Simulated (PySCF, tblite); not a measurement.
# C₅H₁₆AsNSi: geometry, infrared bands and NMR shifts

Wanted: the infrared bands and NMR shifts of C₅H₁₆AsNSi (`C[As]([SiH2]N)C(C)(C)C`), by calculation.

Computed with tblite 0.8.0 and PySCF 2.14.0, with density-fitted response routines of our own, on a single molecule in the gas phase. Atoms count from 0, in the outputs and in this text.

## Step 1: The molecule as given

24 atoms, charge 0, multiplicity 1; geometry from: force field or distance geometry start.

Bonds of the start (Å): C0–As1 1.92, As1–Si2 2.27, Si2–N3 1.81, As1–C4 1.93, C4–C5 1.52, C4–C6 1.51, C4–C7 1.52, C0–H8 1.13, C0–H9 1.12, C0–H10 1.09, Si2–H11 1.47, Si2–H12 1.47, N3–H13 1.06, N3–H14 1.05, C5–H15 1.11, C5–H16 1.10, C5–H17 1.11, C6–H18 1.11, C6–H19 1.13, C6–H20 1.09, C7–H21 1.12, C7–H22 1.10, C7–H23 1.10.

## Step 2: Relaxing the molecule with GFN2-xTB

What the job is given:

```
{"job": {"kind": "relax", "xc": "GFN2-xTB", "basis": "xTB"}, "charge": 0, "multiplicity": 1}
C      0.508100    -2.661800    -0.482400
As     0.625000    -0.743800    -0.516200
Si     2.599600     0.183000     0.098200
N      2.518100     1.945100     0.484300
C     -1.000100     0.228300    -0.155200
C     -1.880900    -0.426400     0.899000
C     -0.821100     1.665700     0.260100
C     -1.795500     0.155500    -1.448100
H     -0.566300    -2.961700    -0.284800
H      0.710400    -3.055700    -1.508200
H      1.086800    -3.195000     0.274200
H      3.264600    -0.510200     1.215800
H      3.534200     0.097100    -1.031700
H      3.424000     2.209100     0.975200
H      2.481900     2.462800    -0.432800
H     -2.902600    -0.550300     0.483100
H     -1.499700    -1.431500     1.112200
H     -1.973400     0.209000     1.801800
H     -1.613300     2.268800    -0.239700
H     -0.931700     1.800900     1.374400
H      0.148300     2.073400    -0.023500
H     -1.621800    -0.892700    -1.809800
H     -2.848200     0.285200    -1.157600
H     -1.458000     0.865000    -2.213800
```

Started as:

```sh
> OMP_NUM_THREADS=1 python probes_run.py task.json out
```

The driver reads the jobs from task.json and runs them one after another.

Output:

```text
step      E/eV     max force
  0    -702.34433    3.603
  1    -702.80964    2.806
  2    -703.16471    1.612
  3    -703.30624    1.013
  4    -703.48066    0.754
  5    -703.53701    0.556
  6    -703.59006    0.590
  7    -703.63474    0.581
  8    -703.68855    0.615
  9    -703.73826    0.597
 10    -703.78580    0.556
 11    -703.82363    0.382
 12    -703.85638    0.467
 13    -703.88411    0.390
 14    -703.90787    0.429
 15    -703.93455    0.411
 16    -703.96568    0.438
 17    -703.99194    0.368
 18    -704.01180    0.314
 19    -704.02905    0.312
 20    -704.04879    0.462
 21    -704.07409    0.557
 22    -704.10079    0.395
 23    -704.12467    0.392
 24    -704.14992    0.385
 25    -704.17824    0.600
 26    -704.20471    0.541
 27    -704.22968    0.330
 28    -704.25424    0.321
 29    -704.27754    0.389
 30    -704.30023    0.425
 31    -704.31951    0.338
 32    -704.32515    0.561
 33    -704.34757    0.336
 34    -704.36071    0.260
 35    -704.37599    0.231
 36    -704.38444    0.187
 37    -704.39662    0.242
 38    -704.41132    0.328
 39    -704.43073    0.414
 40    -704.45016    0.388
 41    -704.46224    0.442
 42    -704.47868    0.248
 43    -704.48734    0.220
 44    -704.49880    0.180
 45    -704.50454    0.170
 46    -704.51025    0.145
 47    -704.51487    0.138
 48    -704.52046    0.160
 49    -704.52750    0.212
 50    -704.53720    0.223
 51    -704.54828    0.204
 52    -704.55813    0.192
 53    -704.56586    0.180
 54    -704.56506    0.441
 55    -704.57790    0.280
 56    -704.58405    0.211
 57    -704.60113    0.236
 58    -704.60915    0.258
 59    -704.62324    0.322
 60    -704.63867    0.265
 61    -704.65331    0.321
 62    -704.66591    0.374
 63    -704.67949    0.252
 64    -704.69377    0.194
 65    -704.70048    0.173
 66    -704.70476    0.150
 67    -704.70893    0.102
 68    -704.71146    0.102
 69    -704.71410    0.125
 70    -704.71664    0.105
 71    -704.71931    0.101
 72    -704.72192    0.101
 73    -704.72454    0.130
 74    -704.72696    0.125
 75    -704.72899    0.100
 76    -704.73062    0.093
 77    -704.73206    0.111
 78    -704.73350    0.095
 79    -704.73479    0.069
 80    -704.73552    0.061
 81    -704.73606    0.056
 82    -704.73662    0.064
 83    -704.73721    0.049
 84    -704.73776    0.044
 85    -704.73827    0.057
 86    -704.73879    0.051
 87    -704.73931    0.044
 88    -704.73980    0.040
 89    -704.74024    0.042
 90    -704.74064    0.042
 91    -704.74101    0.035
 92    -704.74138    0.040
 93    -704.74179    0.046
 94    -704.74225    0.039
 95    -704.74268    0.042
 96    -704.74300    0.035
 97    -704.74321    0.030
 98    -704.74337    0.023
 99    -704.74352    0.028
100    -704.74365    0.024
101    -704.74376    0.022
102    -704.74386    0.020
103    -704.74397    0.023
104    -704.74410    0.031
105    -704.74426    0.027
106    -704.74440    0.024
107    -704.74453    0.028
108    -704.74464    0.024
109    -704.74476    0.027
110    -704.74487    0.031
111    -704.74495    0.023
112    -704.74499    0.014
113    -704.74503    0.013
114    -704.74507    0.014
115    -704.74513    0.021
116    -704.74522    0.024
117    -704.74532    0.021
118    -704.74543    0.023
119    -704.74553    0.021
120    -704.74562    0.021
121    -704.74570    0.016
122    -704.74576    0.016
123    -704.74580    0.014
124    -704.74584    0.013
125    -704.74588    0.016
126    -704.74594    0.018
127    -704.74600    0.021
128    -704.74608    0.022
129    -704.74615    0.016
130    -704.74620    0.016
131    -704.74625    0.017
132    -704.74631    0.017
133    -704.74638    0.021
134    -704.74644    0.018
135    -704.74647    0.009
```

Hardware: 1 thread of Arm Neoverse V2, shared host.

The steps of the relaxation: (not every step is listed)

```
step  energy from step 0 (eV)  largest force (eV/Å)
   0                   0.0000                3.6033
   1                  -0.4653                2.8063
   2                  -0.8204                1.6117
   3                  -0.9619                1.0133
   4                  -1.1363                0.7538
   5                  -1.1927                0.5564
   6                  -1.2457                0.5897
   7                  -1.2904                0.5806
   8                  -1.3442                0.6154
  20                  -1.7045                0.4623
  32                  -1.9808                0.5612
  44                  -2.1545                0.1798
  56                  -2.2397                0.2105
  68                  -2.3671                0.1020
  80                  -2.3912                0.0606
  92                  -2.3971                0.0399
 104                  -2.3998                0.0312
 116                  -2.4009                0.0244
 128                  -2.4017                0.0217
 130                  -2.4019                0.0163
 131                  -2.4019                0.0166
 132                  -2.4020                0.0170
 133                  -2.4021                0.0214
 134                  -2.4021                0.0185
 135                  -2.4021                0.0095
```

Close pairs (by a distance rule), those that changed most:

```
   bond  before (Å)  after (Å)  change (Å)
 As1–C4       1.928      2.030      +0.102
 Si2–N3       1.806      1.730      -0.076
As1–Si2       2.266      2.327      +0.061
 N3–H13       1.064      1.007      -0.057
 C0–As1       1.922      1.976      +0.054
 N3–H14       1.054      1.008      -0.045
  C0–H8       1.133      1.091      -0.042
 C6–H19       1.128      1.090      -0.038
```

The next job starts from the end point, and lists it.

## Step 3: Infrared spectrum with GFN2-xTB

What the job is given:

```
{"job": {"kind": "ir", "xc": "GFN2-xTB", "basis": "xTB"}, "charge": 0, "multiplicity": 1}
C      0.612816    -2.322473    -0.875353
As     0.724252    -0.374866    -1.188557
Si     2.263222     0.013898     0.513153
N      2.591002     1.712014     0.480222
C     -1.002450     0.254722    -0.326538
C     -1.334968    -0.449709     0.980225
C     -0.867590     1.755301    -0.080289
C     -2.125862     0.010251    -1.332872
H     -0.222017    -2.754489    -1.428605
H      1.527910    -2.790242    -1.241345
H      0.503041    -2.570982     0.179057
H      1.896696    -0.231614     1.919701
H      3.459689    -0.834063     0.293934
H      3.299796     2.075384     1.096297
H      2.666526     2.160230    -0.419960
H     -2.246324    -0.033968     1.413113
H     -1.504358    -1.513684     0.818127
H     -0.532179    -0.327307     1.706440
H     -1.801342     2.170449     0.301863
H     -0.077754     1.955318     0.643167
H     -0.619972     2.270755    -1.010994
H     -2.216472    -1.053278    -1.559271
H     -3.083450     0.357388    -0.942279
H     -1.921945     0.540731    -2.264749
```

Output:

```text
mode    cm-1     km/mol
  1      15.4      0.51
  2      59.6      0.66
  3     112.5      0.43
  4     138.1      0.54
  5     157.2      0.44
  6     189.1      0.45
  7     190.2      1.28
  8     224.4      7.91
  9     228.9      9.02
 10     238.9      6.29
 11     246.3      1.00
 12     273.8      0.67
 13     278.6      2.49
 14     287.7      4.03
 15     362.8      0.38
 16     388.5      1.77
 17     393.9      1.72
 18     446.6     25.85
 19     526.2     10.05
 20     545.3    105.96
 21     566.5     47.95
 22     584.0    117.93
 23     689.1    258.67
 24     799.1     53.19
 25     813.9     24.31
 26     832.0     46.53
 27     850.6    422.59
 28     857.7      9.39
 29     876.4    155.31
 30     960.1      0.20
 31     965.7      0.82
 32     967.9      0.81
 33    1026.7      0.59
 34    1031.3      2.04
 35    1189.9     33.63
 36    1224.5      6.27
 37    1232.4      6.89
 38    1313.1      1.26
 39    1401.5      3.87
 40    1403.4      3.45
 41    1423.6      2.58
 42    1467.4      0.34
 43    1472.4      3.24
 44    1484.9      0.39
 45    1487.7      0.34
 46    1492.1      1.06
 47    1502.6      1.99
 48    1504.3      5.51
 49    1512.7      1.99
 50    1528.7     40.92
 51    2065.5    462.81
 52    2147.6    272.34
 53    2966.4     36.62
 54    2969.1     16.85
 55    2975.4     30.92
 56    2977.1     15.17
 57    2979.0     18.11
 58    2981.7     95.32
 59    2983.4      4.70
 60    2987.4    113.50
 61    2992.1     73.74
 62    3005.8     11.95
 63    3009.9     48.86
 64    3012.9     41.06
 65    3457.9      0.85
 66    3497.1      6.50
```

Hardware: 1 thread of Arm Neoverse V2, shared host.

Which atoms move in the most intense modes:

```
cm⁻¹  km/mol                                  atoms
 545   106.0  H13 32 %, H14 30 %, H12 17 %, N3 10 %
 584   117.9  H11 37 %, H12 33 %, N3 13 %, H13 11 %
 689   258.7                     H12 41 %, H11 37 %
 851   422.6           H12 34 %, H11 32 %, H13 12 %
 876   155.3                      N3 49 %, Si2 38 %
2066   462.8                               H12 93 %
2148   272.3                               H11 93 %
2987   113.5                     H18 52 %, H21 24 %
```

## Step 4: Shielding tensors: PBE0/pcSseg-1

Settings changed since step 3:

```diff
@@ -1,2 +1,2 @@
-{"job": {"kind": "ir", "xc": "GFN2-xTB", "basis": "xTB"}, "charge": 0, "multiplicity": 1}
+{"job": {"kind": "nmr", "xc": "PBE0", "basis": "pcSseg-1"}, "charge": 0, "multiplicity": 1}
 C      0.612816    -2.322473    -0.875353
```

Level: GIAO PBE0/pcSseg-1 NMR shielding, non-relativistic, gas phase.

Output:

```text
coarse grid: 84320 points
cycle   1  E = -2779.2379556645  dE = -3.433e-01  |g| = 8.803e-01  |ddm| = 4.323e+00
cycle   2  E = -2779.1926406492  dE =  4.532e-02  |g| = 8.744e-01  |ddm| = 1.190e+00
cycle   3  E = -2779.3269837772  dE = -1.343e-01  |g| = 1.676e-01  |ddm| = 8.401e-01
cycle   4  E = -2779.3331374638  dE = -6.154e-03  |g| = 5.059e-02  |ddm| = 2.012e-01
cycle   5  E = -2779.3336809180  dE = -5.435e-04  |g| = 1.194e-02  |ddm| = 4.733e-02
cycle   6  E = -2779.3337148854  dE = -3.397e-05  |g| = 2.947e-03  |ddm| = 1.437e-02
cycle   7  E = -2779.3337169812  dE = -2.096e-06  |g| = 9.260e-04  |ddm| = 3.849e-03
final grid: 177984 points
cycle   8  E = -2779.3338174502  dE =  2.578e-08  |g| = 1.206e-03  |ddm| = 3.710e-03
cycle   9  E = -2779.3338170613  dE =  3.888e-07  |g| = 1.694e-03  |ddm| = 2.837e-03
cycle  10  E = -2779.3338178214  dE = -7.600e-07  |g| = 1.834e-04  |ddm| = 1.771e-03
cycle  11  E = -2779.3338178283  dE = -6.968e-09  |g| = 1.557e-05  |ddm| = 1.527e-04
cycle  12  E = -2779.3338178284  dE = -4.638e-11  |g| = 5.780e-06  |ddm| = 1.770e-05
converged SCF energy = -2779.3338178284

GIAO shielding tensors (ppm)
atom      isotropic    diamagn.    paramagn.     s11        s22        s33       span
  0 C      186.137     249.319     -63.181    173.046    191.041    194.325     21.279
  1 As    1529.020    2878.832   -1349.812   1365.106   1455.760   1766.194    401.088
  2 Si     378.149     880.093    -501.944    328.155    348.015    458.277    130.121
  3 N      257.560     315.488     -57.928    219.309    252.970    300.400     81.091
  4 C      150.001     244.910     -94.909    139.425    144.934    165.644     26.219
  5 C      156.309     249.214     -92.905    138.146    146.745    184.037     45.891
  6 C      153.927     249.794     -95.866    136.564    143.021    182.197     45.634
  7 C      153.517     248.172     -94.655    131.617    143.716    185.218     53.601
  8 H       30.744      30.783      -0.039     24.851     28.308     39.074     14.223
  9 H       30.985      29.669       1.316     24.968     27.377     40.609     15.641
 10 H       30.534      31.912      -1.378     24.945     28.890     37.766     12.821
 11 H       26.532      30.274      -3.743     23.714     25.500     30.380      6.666
 12 H       26.493      29.417      -2.925     21.640     25.427     32.411     10.771
 13 H       31.648      28.667       2.982     23.163     26.722     45.060     21.897
 14 H       31.732      31.827      -0.094     23.791     30.303     41.103     17.312
 15 H       30.599      32.220      -1.621     26.541     27.609     37.647     11.106
 16 H       30.336      33.176      -2.840     25.464     29.806     35.739     10.275
 17 H       29.959      32.870      -2.911     24.425     29.766     35.685     11.260
 18 H       30.660      32.060      -1.400     26.627     27.600     37.754     11.127
 19 H       29.481      32.369      -2.889     23.185     29.971     35.286     12.100
 20 H       30.463      32.805      -2.343     26.448     28.519     36.421      9.973
 21 H       30.316      31.928      -1.611     25.191     29.408     36.350     11.160
 22 H       30.665      31.020      -0.355     26.561     27.648     37.786     11.226
 23 H       30.317      31.608      -1.291     25.880     28.243     36.828     10.948
```

Run time: 87 s. Hardware: 1 thread of Arm Neoverse V2, shared host; peak memory 1.2 GiB.

Shifts follow as δ = σ(reference) − σ, with reference shieldings (ppm) from runs at the same level and on the same kind of geometry: ¹H TMS 31.72, ¹³C TMS 186.9, ²⁹Si TMS 349.2, ¹⁵N NH3 267.7, ⁷⁵As AsH3 1989. The references are single molecules in the gas phase, so shifts against H2O, NH3, PH3, H3PO4 or CFCl3 are not on the usual liquid scales and can be off by tens of ppm. Shifts against hydride references such as AlH4− lie on their own scale. Atoms listed in one row are averaged.

```csv
atoms,environment,σ (ppm),δ (ppm)
C4,fully substituted sp3 carbon bonded to As,150.0,36.9
"C5, C6, C7",methyl carbon,154.6,32.3
C0,methyl carbon bonded to As,186.1,0.8
"H11, H12","hydrogen on a silicon bonded to As, N",26.51,5.20
"H15, H16, H17, H18, H19 and 4 more",hydrogen on a methyl carbon,30.31,1.41
"H8, H9, H10",hydrogen on a methyl carbon bonded to As,30.75,0.96
"H13, H14",hydrogen on a nitrogen bonded to Si,31.69,0.03
As1,"arsenic bonded to 2 C, Si",1529,460
Si2,"silicon bonded to As, N, 2 H",378.1,-29.0
N3,"nitrogen bonded to Si, 2 H",257.6,10.2
```

The run also stored atomic charges by several schemes (e):

```
     atoms  Mulliken    IAO  Hirshfeld  ESP fit
        C0     -0.43  -0.60      -0.17    -0.10
       As1     -0.11   0.20       0.12    -0.42
       Si2      0.67   0.66       0.28     0.75
        N3     -0.64  -0.84      -0.31    -1.03
        C4     -0.71  -0.08      -0.01     0.77
C5, C6, C7     -0.15  -0.41      -0.13    -0.56
```

Mayer bond orders: C0–As1 1.02, As1–Si2 0.91, Si2–N3 0.99, As1–C4 0.93, C4–C5 0.99, C4–C6 1.00, C4–C7 0.99.

Orbitals, density, ELF and potential are computed afterwards from the orbital file.

Frontier orbitals at PBE0/pcSseg-1, with the share of their density that lies nearest to each atom:

| orbital | energy (eV) | lies on |
| --- | --- | --- |
| HOMO | -6.49 | As1 61 %; Si2 9 %; C4 7 % |
| LUMO | 0.13 | As1 19 %; Si2 15 %; H11, H12 about 10 % each |

ELF in a plane through or near 8 of the atoms.

Ten even steps from ' ' (0.00) to '@' (1.00):
```
                                                        
                                                        
                                                        
                    ..++++--....::::                    
                    --####**==**@@%%..                  
          ++%%##..    ==**====%%@@@@..                  
        **@@@@@@%%..  ..++++==****--                    
      ..%%@@@@@@@@++::::==**++::    ..**##==            
        --##@@@@....**%%++--==::..  ##@@@@**            
            --..++##--%%**==####++++++##++::            
          ..++%%++::--++----##::--%%++##%%%%==          
      ..++####==##%%::    ..##**==**++@@@@@@@@..        
      ==@@@@@@**%%%%::..##%%::::**::  ++@@@@**          
      ..##%%**++####  ::@@@@::::%%%%..    ..            
          ..  ..==--  ::**++--##@@@@++                  
                              --##%%--                  
                                  ..                    
                                                        
                                                        
                                                        
```
The map spans 12.8 Å across and 11.6 Å up, centred on the molecule. Atoms in the plane (x, y in Å): C0 (0.0, 2.5), Si2 (-2.3, 0.4), N3 (-2.9, -1.2), C4 (1.0, -0.4), C6 (0.5, -1.9), H12 (-3.3, 1.5), H13 (-3.8, -1.5), H22 (3.1, -0.9).

log10 of the density (e/Å³) in the same plane.

Ten even steps from '0' (-4.0) to '9' (1.3):
```
0000000000000000000000000000
0000000000001110000000000000
0000000000123322210000000000
0000000112345544432100000000
0000122223456666553200000000
0001234433467777653210000000
0012345654456777653322100000
0013457766556666544443210000
0012456777666666556665320000
0012346699766677767765321000
0012456777666679977776431000
0013567887555678777786431000
0024577887556788765555421000
0013456665456788764433210000
0001234444345667764321000000
0000012222233445553210000000
0000000000012233332100000000
0000000000000001100000000000
0000000000000000000000000000
0000000000000000000000000000
```
The map spans 12.8 Å across and 11.6 Å up, centred on the molecule. Atoms in the plane (x, y in Å): C0 (0.0, 2.5), Si2 (-2.3, 0.4), N3 (-2.9, -1.2), C4 (1.0, -0.4), C6 (0.5, -1.9), H12 (-3.3, 1.5), H13 (-3.8, -1.5), H22 (3.1, -0.9).

On the surface of density 0.002 e/bohr³ the electrostatic potential runs from -1.00 to 1.37 V.

## Step 5: Results

```
                                                               quantity                       value
                              strongest single infrared mode (GFN2-xTB)       2066 cm⁻¹, 463 km/mol
                                           zero-point energy (GFN2-xTB)              124.0 kcal/mol
¹³C shifts against TMS (PBE0/pcSseg-1, means over atoms taken as alike)         36.9, 32.3, 0.8 ppm
 ¹H shifts against TMS (PBE0/pcSseg-1, means over atoms taken as alike)  5.20, 1.41, 0.96, 0.03 ppm
                               ⁷⁵As shifts against AsH3 (PBE0/pcSseg-1)                     460 ppm
                                ²⁹Si shifts against TMS (PBE0/pcSseg-1)                   -29.0 ppm
                                 ¹⁵N shifts against NH3 (PBE0/pcSseg-1)                    10.2 ppm
                                  surface potential, least and greatest          -1.00 V and 1.37 V
```

What this shows: The optimisation took 135 steps and gained 2.402 eV; among the close pairs (by a distance rule), As1–C4 changed most, from 1.928 to 2.030 Å. No mode is imaginary among the 66: a minimum at this level. The strongest single mode, at 2066 cm⁻¹, moves mainly H12. Unscaled tight-binding wavenumbers are off by several per cent, some by more. Its intensities can rank the bands wrongly. At PBE0/pcSseg-1: The largest span, 401 ppm, is at As1, where the paramagnetic term is -1350 ppm. Spin-orbit coupling is left out, which matters for shieldings and couplings at and beside the heavy atoms.
